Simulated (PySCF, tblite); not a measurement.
# C₂HCl₃: metal-cation adducts, part 2 of 4

tblite 0.8.0 and PySCF 2.14.0. Atoms count from 0. Earlier steps stand in the parts before.

### Step 14. Relaxing the molecule with GFN2-xTB

This step treats C2HCl3Cu+, `ClC=C(Cl)Cl.[Cu+]`.

Job settings and geometry (Å):

```
{"job": {"kind": "relax", "xc": "GFN2-xTB", "basis": "xTB"}, "charge": 1, "multiplicity": 1}
Cl     1.941300     0.945800    -0.041500
C      0.679800    -0.220100    -0.050100
C     -0.597800     0.060200     0.011800
Cl    -1.224800     1.681700     0.027500
Cl    -1.797100    -1.189100     0.026300
H      1.010900    -1.269200    -0.061700
Cu    -1.015600     0.180900    -2.114500
```

Log:

```text
step      E/eV     max force
  0    -594.04600    2.602
  1    -594.08117    1.438
  2    -594.10196    0.477
  3    -594.11229    0.379
  4    -594.12404    0.477
  5    -594.14562    0.698
  6    -594.17516    0.775
  7    -594.21286    0.854
  8    -594.26536    0.765
  9    -594.34032    0.971
 10    -594.40161    1.002
 11    -594.51462    1.248
 12    -594.61192    1.410
 13    -594.69863    1.261
 14    -594.78352    1.159
 15    -594.84503    0.830
 16    -594.88108    0.641
 17    -594.90217    0.535
 18    -594.92975    0.500
 19    -594.95241    0.446
 20    -594.97224    0.422
 21    -594.98793    0.345
 22    -595.00505    0.505
 23    -595.03005    0.687
 24    -595.05319    0.577
 25    -595.06335    0.457
 26    -595.06947    0.383
 27    -595.07653    0.310
 28    -595.08337    0.249
 29    -595.09070    0.177
 30    -595.09524    0.106
 31    -595.09702    0.085
 32    -595.09764    0.074
 33    -595.09824    0.064
 34    -595.09871    0.053
 35    -595.09908    0.040
 36    -595.09925    0.030
 37    -595.09934    0.027
 38    -595.09943    0.023
 39    -595.09954    0.023
 40    -595.09963    0.028
 41    -595.09969    0.023
 42    -595.09973    0.019
 43    -595.09978    0.026
 44    -595.09986    0.027
 45    -595.09993    0.021
 46    -595.09996    0.013
 47    -595.09998    0.010
```

Hardware: 1 thread of Arm Neoverse N1, shared host.

Relaxation path: (not every step is listed)

```
step  energy from step 0 (eV)  largest force (eV/Å)
   0                   0.0000                2.6023
   1                  -0.0352                1.4375
   2                  -0.0560                0.4769
   3                  -0.0663                0.3795
   4                  -0.0780                0.4769
   5                  -0.0996                0.6983
   6                  -0.1292                0.7750
   7                  -0.1669                0.8538
   8                  -0.2194                0.7648
  11                  -0.4686                1.2479
  14                  -0.7375                1.1593
  17                  -0.8562                0.5348
  20                  -0.9262                0.4219
  23                  -0.9840                0.6874
  26                  -1.0235                0.3827
  29                  -1.0447                0.1768
  32                  -1.0516                0.0738
  35                  -1.0531                0.0404
  38                  -1.0534                0.0233
  41                  -1.0537                0.0226
  42                  -1.0537                0.0193
  43                  -1.0538                0.0262
  44                  -1.0539                0.0269
  45                  -1.0539                0.0212
  46                  -1.0540                0.0127
  47                  -1.0540                0.0102
```

Distances of close pairs at the start and the end, largest changes first:

| bond | before (Å) | after (Å) | change (Å) |
| --- | --- | --- | --- |
| C2–Cu6 | 2.170 | 2.851 | +0.681 |
| Cl4–Cu6 | 2.659 | 2.362 | -0.297 |
| Cl3–Cu6 | 2.624 | 2.343 | -0.280 |
| Cl0–C1 | 1.718 | 1.691 | -0.027 |
| C1–C2 | 1.309 | 1.331 | +0.022 |
| C1–H5 | 1.100 | 1.083 | -0.017 |
| C2–Cl4 | 1.732 | 1.738 | +0.006 |
| C2–Cl3 | 1.739 | 1.738 | -0.000 |

The next job starts from the end point, and lists it.

### Step 15. Infrared spectrum with GFN2-xTB

Job settings and geometry (Å):

```
{"job": {"kind": "ir", "xc": "GFN2-xTB", "basis": "xTB"}, "charge": 1, "multiplicity": 1}
Cl     2.120569     0.891209     0.463020
C      0.940272    -0.290515     0.200403
C     -0.243173    -0.022254    -0.346656
Cl    -0.756278     1.555218    -0.866700
Cl    -1.482729    -1.205579    -0.633557
H      1.193506    -1.299397     0.501149
Cu    -2.775514     0.561498    -1.519847
```

Log:

```text
mode    cm-1     km/mol
  1      46.9      2.25
  2     100.0      0.62
  3     146.0      7.44
  4     178.2      4.53
  5     195.8      0.83
  6     294.6      6.69
  7     361.2      0.20
  8     384.7      2.16
  9     573.5      0.32
 10     773.1      0.02
 11     788.6     23.50
 12     827.1     19.28
 13    1151.8      3.46
 14    1588.0     16.15
 15    3035.7     54.75
ZPE 62.476  H(298)-E 85.331  G(298)-E -27.407 kJ/mol  S 378.12 J/(mol K)
```

The strongest bands and the atoms that carry them (share of the mass-weighted mode):

```
cm⁻¹  km/mol                                   atoms
 146     7.4  Cu6 52 %, Cl4 19 %, Cl3 12 %, Cl0 10 %
 178     4.5            Cl3 54 %, Cu6 21 %, Cl4 10 %
 295     6.7            Cl4 40 %, Cl3 29 %, Cl0 23 %
 789    23.5                        H5 80 %, C1 20 %
 827    19.3     C1 52 %, C2 23 %, Cl0 13 %, H5 11 %
1152     3.5                                 H5 86 %
1588    16.1                        C2 53 %, C1 46 %
3036    54.8                                 H5 92 %
```

### Step 16. Geometry optimisation at PBE0-D3(BJ)/def2-SVP

This step treats C2HCl3Cu+, `ClC=C(Cl)Cl.[Cu+]`.

Settings changed since step 15:

```diff
@@ -1,2 +1,2 @@
-{"job": {"kind": "ir", "xc": "GFN2-xTB", "basis": "xTB"}, "charge": 1, "multiplicity": 1}
+{"job": {"xc": "PBE0", "basis": "def2-SVP", "d3": "d3bj", "grid": 1, "kind": "geom"}, "charge": 1, "multiplicity": 1}
 Cl     2.120569     0.891209     0.463020
```

Log:

```text
step   0  E = -3096.13354308  max force = 0.011016
step   1  E = -3096.13466745  max force = 0.003247
step   2  E = -3096.13478833  max force = 0.000708
step   3  E = -3096.13481332  max force = 0.001113
step   4  E = -3096.13478034  max force = 0.001948
step   5  E = -3096.13481845  max force = 0.000911
step   6  E = -3096.13483544  max force = 0.000440
step   7  E = -3096.13483369  max force = 0.000623
step   8  E = -3096.13483819  max force = 0.000360
optimisation converged
```

It took 1.7 min on 1 thread of Arm Neoverse N1, shared host.

Step by step:

```csv
step,energy from step 0 (eV),largest force component (eV/Å)
0,0.0000,0.5665
1,-0.0306,0.1670
2,-0.0339,0.0364
3,-0.0346,0.0572
4,-0.0337,0.1002
5,-0.0347,0.0468
6,-0.0352,0.0226
7,-0.0351,0.0320
8,-0.0352,0.0185
```

Close pairs (by a distance rule), those that changed most:

```
   bond  before (Å)  after (Å)  change (Å)
Cl4–Cu6       2.362      2.437      +0.075
Cl3–Cu6       2.343      2.417      +0.074
  C1–H5       1.083      1.094      +0.012
 C2–Cl4       1.738      1.742      +0.005
  C1–C2       1.331      1.335      +0.004
 Cl0–C1       1.691      1.688      -0.003
 C2–Cl3       1.738      1.740      +0.002
```

The final coordinates are the input of the step that follows.

```
                         at the end point                value
rotational constants (GHz, main isotopes)  3.059, 0.706, 0.574
```

### Step 17. Single point (C₂HCl₃Cu+): wB97X-D3(BJ)/def2-TZVP

Geometry: PBE0-D3(BJ)/def2-SVP.

Job settings and geometry (Å):

```
{"job": {"kind": "sp", "xc": "wB97X", "basis": "def2-TZVP", "d3": "d3bj", "grid": 2}, "charge": 1, "multiplicity": 1}
Cl     2.324355     0.628327    -0.121244
C      0.981335    -0.386464    -0.000567
C     -0.259465     0.005497    -0.300039
Cl    -0.656509     1.606787    -0.854090
Cl    -1.639084    -1.050053    -0.163304
H      1.161001    -1.409885     0.343255
Cu    -2.921806     0.799111    -1.099287
```

Log:

```text
coarse grid: 39224 points
cycle   1  E = -3097.3293895165  dE =  1.221e+00  |g| = 2.030e+00  |ddm| = 2.503e+00
cycle   2  E = -3096.7910243283  dE =  5.384e-01  |g| = 3.503e+00  |ddm| = 1.725e+00
cycle   3  E = -3097.7269367871  dE = -9.359e-01  |g| = 2.180e-01  |ddm| = 8.716e-01
cycle   4  E = -3097.7337551004  dE = -6.818e-03  |g| = 7.532e-02  |ddm| = 1.704e-01
cycle   5  E = -3097.7350380472  dE = -1.283e-03  |g| = 2.435e-02  |ddm| = 6.220e-02
cycle   6  E = -3097.7351804063  dE = -1.424e-04  |g| = 5.886e-03  |ddm| = 2.540e-02
cycle   7  E = -3097.7351998383  dE = -1.943e-05  |g| = 3.290e-03  |ddm| = 1.121e-02
cycle   8  E = -3097.7352043865  dE = -4.548e-06  |g| = 1.269e-03  |ddm| = 4.818e-03
final grid: 76064 points
cycle   9  E = -3097.7351753088  dE = -1.055e-06  |g| = 1.517e-03  |ddm| = 3.580e-03
cycle  10  E = -3097.7351753731  dE = -6.432e-08  |g| = 2.749e-03  |ddm| = 1.983e-03
cycle  11  E = -3097.7351759965  dE = -6.233e-07  |g| = 3.327e-04  |ddm| = 8.196e-04
cycle  12  E = -3097.7351761153  dE = -1.189e-07  |g| = 2.624e-04  |ddm| = 7.335e-04
cycle  13  E = -3097.7351762347  dE = -1.193e-07  |g| = 6.770e-05  |ddm| = 1.521e-03
cycle  14  E = -3097.7351762373  dE = -2.641e-09  |g| = 2.100e-05  |ddm| = 1.600e-04
converged SCF energy = -3097.7351762373
```

Wall time 32 s (1 thread of Arm Neoverse N1, shared host); peak memory 0.8 GiB.

### Step 18. Relaxing the molecule with GFN2-xTB

This step treats C₂HCl₃Cu+, `ClC=C(Cl)Cl.[Cu+]`.

Job settings and geometry (Å):

```
{"job": {"kind": "relax", "xc": "GFN2-xTB", "basis": "xTB"}, "charge": 1, "multiplicity": 1}
Cl     1.941300     0.945800    -0.041500
C      0.679800    -0.220100    -0.050100
C     -0.597800     0.060200     0.011800
Cl    -1.224800     1.681700     0.027500
Cl    -1.797100    -1.189100     0.026300
H      1.010900    -1.269200    -0.061700
Cu    -2.559900     3.726600    -0.131800
```

Log:

```text
step      E/eV     max force
  0    -594.08953    1.581
  1    -594.13205    1.057
  2    -594.16426    0.795
  3    -594.21468    0.631
  4    -594.23741    0.824
  5    -594.27190    0.837
  6    -594.30444    0.933
  7    -594.34473    0.522
  8    -594.35731    0.546
  9    -594.38708    0.573
 10    -594.40438    0.637
 11    -594.42742    0.561
 12    -594.45133    0.591
 13    -594.47530    0.597
 14    -594.49651    0.545
 15    -594.51796    0.588
 16    -594.54941    0.643
 17    -594.58381    0.719
 18    -594.62136    0.645
 19    -594.65490    0.590
 20    -594.70396    0.719
 21    -594.66066    0.668
 22    -594.69940    0.688
 23    -594.65898    0.551
 24    -594.62718    0.396
 25    -594.66777    0.527
 26    -594.71858    0.629
 27    -594.67005    0.522
 28    -594.62918    0.404
 29    -594.67341    0.506
 30    -594.72815    0.589
 31    -594.67516    0.499
 32    -594.63135    0.396
 33    -594.67750    0.487
 34    -594.73412    0.563
 35    -594.67892    0.480
 36    -594.63334    0.386
 37    -594.68072    0.471
 38    -594.73851    0.544
 39    -594.68191    0.465
 40    -594.63509    0.375
 41    -594.68338    0.457
 42    -594.74203    0.529
 43    -594.68439    0.452
 44    -594.63663    0.364
 45    -594.68564    0.445
 46    -594.74498    0.516
 47    -594.68651    0.440
 48    -594.63797    0.354
 49    -594.68759    0.434
 50    -594.74754    0.504
 51    -594.68835    0.429
 52    -594.63916    0.345
 53    -594.68931    0.424
 54    -594.74981    0.494
 55    -594.68999    0.420
 56    -594.64020    0.336
 57    -594.69084    0.415
 58    -594.75186    0.485
 59    -594.69145    0.411
 60    -594.64114    0.328
 61    -594.69222    0.406
 62    -594.75372    0.476
 63    -594.69276    0.403
 64    -594.64198    0.321
 65    -594.69347    0.399
 66    -594.75543    0.468
 67    -594.69396    0.395
 68    -594.64273    0.313
 69    -594.69461    0.391
 70    -594.75701    0.461
 71    -594.69506    0.388
 72    -594.64341    0.307
 73    -594.69565    0.384
 74    -594.75847    0.454
 75    -594.69606    0.382
 76    -594.64403    0.302
 77    -594.69662    0.378
 78    -594.75984    0.448
 79    -594.69699    0.375
 80    -594.64460    0.301
 81    -594.69751    0.372
 82    -594.76112    0.442
 83    -594.69786    0.370
 84    -594.64512    0.301
 85    -594.69834    0.366
 86    -594.76232    0.436
 87    -594.69866    0.363
 88    -594.64561    0.300
 89    -594.69911    0.361
 90    -594.76345    0.431
 91    -594.69941    0.359
 92    -594.64605    0.300
 93    -594.69983    0.356
 94    -594.76452    0.425
 95    -594.70011    0.353
 96    -594.64646    0.300
 97    -594.70051    0.350
 98    -594.76553    0.420
 99    -594.70077    0.349
100    -594.64684    0.300
101    -594.70115    0.346
102    -594.76648    0.415
103    -594.70139    0.344
104    -594.64720    0.300
105    -594.70174    0.341
106    -594.76737    0.410
107    -594.70197    0.340
108    -594.64750    0.296
109    -594.70229    0.338
110    -594.76818    0.406
111    -594.70248    0.337
112    -594.64777    0.295
113    -594.70273    0.334
114    -594.76877    0.401
115    -594.70288    0.331
116    -594.64796    0.295
117    -594.70312    0.328
118    -594.76939    0.396
119    -594.70327    0.326
120    -594.64817    0.295
121    -594.70355    0.324
122    -594.77031    0.390
123    -594.70370    0.322
124    -594.64834    0.295
125    -594.70394    0.319
126    -594.77078    0.385
127    -594.70411    0.317
128    -594.64863    0.295
129    -594.70436    0.314
130    -594.77139    0.384
131    -594.70452    0.312
132    -594.64889    0.294
133    -594.70478    0.309
134    -594.77202    0.384
135    -594.70493    0.307
136    -594.64913    0.293
137    -594.70519    0.304
138    -594.77266    0.384
139    -594.70535    0.302
140    -594.64937    0.292
141    -594.70561    0.300
142    -594.77329    0.383
143    -594.70576    0.297
144    -594.64961    0.292
145    -594.70601    0.295
146    -594.77393    0.382
147    -594.70616    0.293
148    -594.64984    0.291
149    -594.70642    0.289
150    -594.77455    0.382
151    -594.70657    0.287
152    -594.65007    0.291
153    -594.70681    0.284
154    -594.77516    0.381
155    -594.70696    0.282
156    -594.65029    0.290
157    -594.70720    0.280
158    -594.77577    0.380
159    -594.70735    0.278
160    -594.65051    0.289
161    -594.70759    0.274
162    -594.77636    0.379
163    -594.70773    0.273
164    -594.65072    0.289
165    -594.70796    0.270
166    -594.77693    0.379
167    -594.70810    0.268
168    -594.65093    0.289
169    -594.70832    0.266
170    -594.77749    0.378
171    -594.70846    0.263
172    -594.65114    0.288
173    -594.70868    0.260
174    -594.77803    0.377
175    -594.70881    0.259
176    -594.65133    0.288
177    -594.70902    0.256
178    -594.77856    0.377
179    -594.70915    0.254
180    -594.65153    0.288
181    -594.70936    0.253
182    -594.77907    0.377
183    -594.70949    0.253
184    -594.65172    0.287
185    -594.70969    0.253
186    -594.77957    0.377
187    -594.70981    0.252
188    -594.65190    0.286
189    -594.71001    0.252
190    -594.78005    0.375
191    -594.71013    0.252
192    -594.65208    0.286
193    -594.71032    0.251
194    -594.78051    0.375
195    -594.71043    0.251
196    -594.65225    0.286
197    -594.71062    0.251
198    -594.78096    0.375
199    -594.71073    0.251
200    -594.65242    0.286
201    -594.71091    0.251
202    -594.78139    0.375
203    -594.71102    0.251
204    -594.65258    0.285
205    -594.71119    0.250
206    -594.78181    0.375
207    -594.71130    0.250
208    -594.65274    0.285
209    -594.71146    0.250
210    -594.78221    0.374
211    -594.71156    0.250
212    -594.65289    0.285
213    -594.71172    0.250
214    -594.78259    0.374
215    -594.71182    0.250
216    -594.65304    0.285
217    -594.71198    0.250
218    -594.78295    0.374
219    -594.71207    0.250
220    -594.65318    0.285
221    -594.71222    0.250
222    -594.78330    0.373
223    -594.71231    0.250
224    -594.65332    0.285
225    -594.71246    0.249
226    -594.78364    0.373
227    -594.71255    0.249
228    -594.65345    0.285
229    -594.71268    0.249
230    -594.78396    0.373
231    -594.71277    0.249
232    -594.65358    0.285
233    -594.71290    0.249
234    -594.78427    0.373
235    -594.71298    0.249
236    -594.65371    0.285
237    -594.71311    0.249
238    -594.78456    0.372
239    -594.71319    0.249
240    -594.65383    0.285
241    -594.71331    0.249
242    -594.78484    0.372
243    -594.71339    0.249
244    -594.65395    0.285
245    -594.71351    0.249
246    -594.78511    0.372
247    -594.71358    0.249
248    -594.65407    0.285
249    -594.71370    0.249
250    -594.78536    0.372
251    -594.71377    0.249
252    -594.65418    0.285
253    -594.71388    0.248
254    -594.78561    0.372
255    -594.71395    0.248
256    -594.65428    0.286
257    -594.71405    0.248
258    -594.78584    0.371
259    -594.71412    0.248
260    -594.65439    0.286
261    -594.71422    0.248
262    -594.78606    0.372
263    -594.71429    0.248
264    -594.65449    0.286
265    -594.71439    0.248
266    -594.78628    0.372
267    -594.71445    0.248
268    -594.65459    0.286
269    -594.71454    0.248
270    -594.78648    0.372
271    -594.71460    0.249
272    -594.65468    0.286
273    -594.71469    0.249
274    -594.78667    0.372
275    -594.71475    0.249
276    -594.65477    0.286
277    -594.71484    0.249
278    -594.78686    0.372
279    -594.71490    0.249
280    -594.65486    0.287
281    -594.71498    0.249
282    -594.78703    0.372
283    -594.71503    0.249
284    -594.65494    0.287
285    -594.71512    0.249
286    -594.78720    0.372
287    -594.71517    0.249
288    -594.65502    0.287
289    -594.71525    0.249
290    -594.78736    0.372
291    -594.71529    0.249
292    -594.65510    0.287
293    -594.71537    0.249
294    -594.78751    0.372
295    -594.71542    0.249
296    -594.65517    0.288
297    -594.71549    0.249
298    -594.78765    0.373
299    -594.71554    0.249
300    -594.65524    0.289
301    -594.71561    0.249
302    -594.78779    0.373
303    -594.71565    0.249
304    -594.65531    0.289
305    -594.71572    0.249
306    -594.78791    0.372
307    -594.71576    0.250
308    -594.65538    0.289
309    -594.71582    0.250
310    -594.78804    0.373
311    -594.71586    0.250
312    -594.65544    0.289
313    -594.71593    0.250
314    -594.78815    0.373
315    -594.71597    0.250
316    -594.65550    0.290
317    -594.71602    0.250
318    -594.78826    0.373
319    -594.71606    0.250
320    -594.65555    0.290
321    -594.71612    0.250
322    -594.78836    0.373
323    -594.71615    0.251
324    -594.65561    0.290
325    -594.71621    0.251
326    -594.78845    0.374
327    -594.71624    0.251
328    -594.65566    0.291
329    -594.71630    0.251
330    -594.78854    0.374
331    -594.71633    0.252
332    -594.65571    0.292
333    -594.71638    0.252
334    -594.78862    0.374
335    -594.71641    0.252
336    -594.65575    0.292
337    -594.71646    0.253
338    -594.78870    0.375
339    -594.71649    0.253
340    -594.65579    0.292
341    -594.71653    0.253
342    -594.78877    0.375
343    -594.71656    0.253
344    -594.65583    0.293
345    -594.71660    0.253
346    -594.78884    0.376
347    -594.71663    0.253
348    -594.65587    0.293
349    -594.71667    0.253
350    -594.78890    0.375
351    -594.68717    0.415
352    -594.69427    0.332
353    -594.70375    0.299
354    -594.70902    0.220
355    -594.71273    0.204
356    -594.71910    0.295
357    -594.72394    0.328
358    -594.73076    0.332
359    -594.74052    0.364
360    -594.75976    0.588
361    -594.79688    0.880
362    -594.82410    1.248
363    -594.85950    1.211
364    -594.95484    1.695
365    -594.98816    0.769
366    -595.01738    0.772
367    -595.04774    0.592
368    -595.07184    0.323
369    -595.07565    0.162
370    -595.07804    0.165
371    -595.08012    0.145
372    -595.08203    0.145
373    -595.08312    0.116
374    -595.08398    0.101
375    -595.08509    0.153
376    -595.08694    0.203
377    -595.08941    0.220
378    -595.09146    0.180
379    -595.09238    0.082
380    -595.09270    0.068
381    -595.09299    0.072
382    -595.09357    0.125
383    -595.09460    0.197
384    -595.09605    0.220
385    -595.09732    0.160
386    -595.09803    0.086
387    -595.09846    0.078
388    -595.09891    0.097
389    -595.09935    0.089
390    -595.09964    0.047
391    -595.09977    0.031
392    -595.09983    0.022
393    -595.09986    0.018
394    -595.09988    0.017
395    -595.09990    0.016
396    -595.09993    0.022
397    -595.09995    0.022
398    -595.09997    0.012
399    -595.09998    0.007
```

Relaxation path: (not every step is listed) (the energy doesn't fall at every step)

```csv
step,energy from step 0 (eV),largest force (eV/Å)
0,0.0000,1.5814
1,-0.0425,1.0567
2,-0.0747,0.7954
3,-0.1252,0.6310
4,-0.1479,0.8244
5,-0.1824,0.8374
6,-0.2149,0.9328
7,-0.2552,0.5218
8,-0.2678,0.5465
46,-0.6555,0.5161
84,-0.5556,0.3010
122,-0.6808,0.3901
160,-0.5610,0.2893
198,-0.6914,0.3749
236,-0.5642,0.2852
274,-0.6971,0.3720
312,-0.5659,0.2894
350,-0.6994,0.3751
388,-1.0094,0.0971
394,-1.0104,0.0166
395,-1.0104,0.0157
396,-1.0104,0.0224
397,-1.0104,0.0223
398,-1.0104,0.0119
399,-1.0104,0.0073
```

Distances of close pairs at the start and the end, largest changes first:

```
   bond  before (Å)  after (Å)  change (Å)
Cl4–Cu6       4.977      2.363      -2.614
Cl3–Cu6       2.447      2.342      -0.106
 Cl0–C1       1.718      1.690      -0.027
  C1–C2       1.309      1.331      +0.022
  C1–H5       1.100      1.083      -0.017
 C2–Cl4       1.732      1.737      +0.006
 C2–Cl3       1.739      1.739      +0.000
```

The final coordinates are the input of the step that follows.

### Step 19. Harmonic vibrations with GFN2-xTB

Job settings and geometry (Å):

```
{"job": {"kind": "ir", "xc": "GFN2-xTB", "basis": "xTB"}, "charge": 1, "multiplicity": 1}
Cl     2.191718     0.584788     0.135753
C      0.693038    -0.177014    -0.040646
C     -0.461188     0.486124    -0.036854
Cl    -0.613613     2.208461     0.146308
Cl    -2.020256    -0.260228    -0.212092
H      0.710272    -1.253380    -0.157507
Cu    -2.930154     1.912789    -0.027645
```

Log:

```text
mode    cm-1     km/mol
  1      47.0      2.26
  2      99.9      0.57
  3     145.8      7.35
  4     178.4      4.74
  5     195.8      0.87
  6     294.8      6.60
  7     361.4      0.20
  8     384.9      2.18
  9     573.0      0.27
 10     773.4      0.01
 11     788.6     23.60
 12     827.5     19.30
 13    1152.1      3.45
 14    1587.7     16.12
 15    3035.3     54.14
ZPE 62.477  H(298)-E 85.331  G(298)-E -27.405 kJ/mol  S 378.12 J/(mol K)
```

The strongest bands and the atoms that carry them (share of the mass-weighted mode):

```
cm⁻¹  km/mol                                   atoms
 146     7.3  Cu6 52 %, Cl4 19 %, Cl3 12 %, Cl0 10 %
 178     4.7            Cl3 54 %, Cu6 21 %, Cl4 10 %
 295     6.6            Cl4 40 %, Cl3 29 %, Cl0 23 %
 789    23.6                        H5 80 %, C1 20 %
 828    19.3     C1 52 %, C2 23 %, Cl0 13 %, H5 11 %
1152     3.5                                 H5 86 %
1588    16.1                        C2 53 %, C1 46 %
3035    54.1                                 H5 92 %
```

(Part 2 of 4 ends here.)
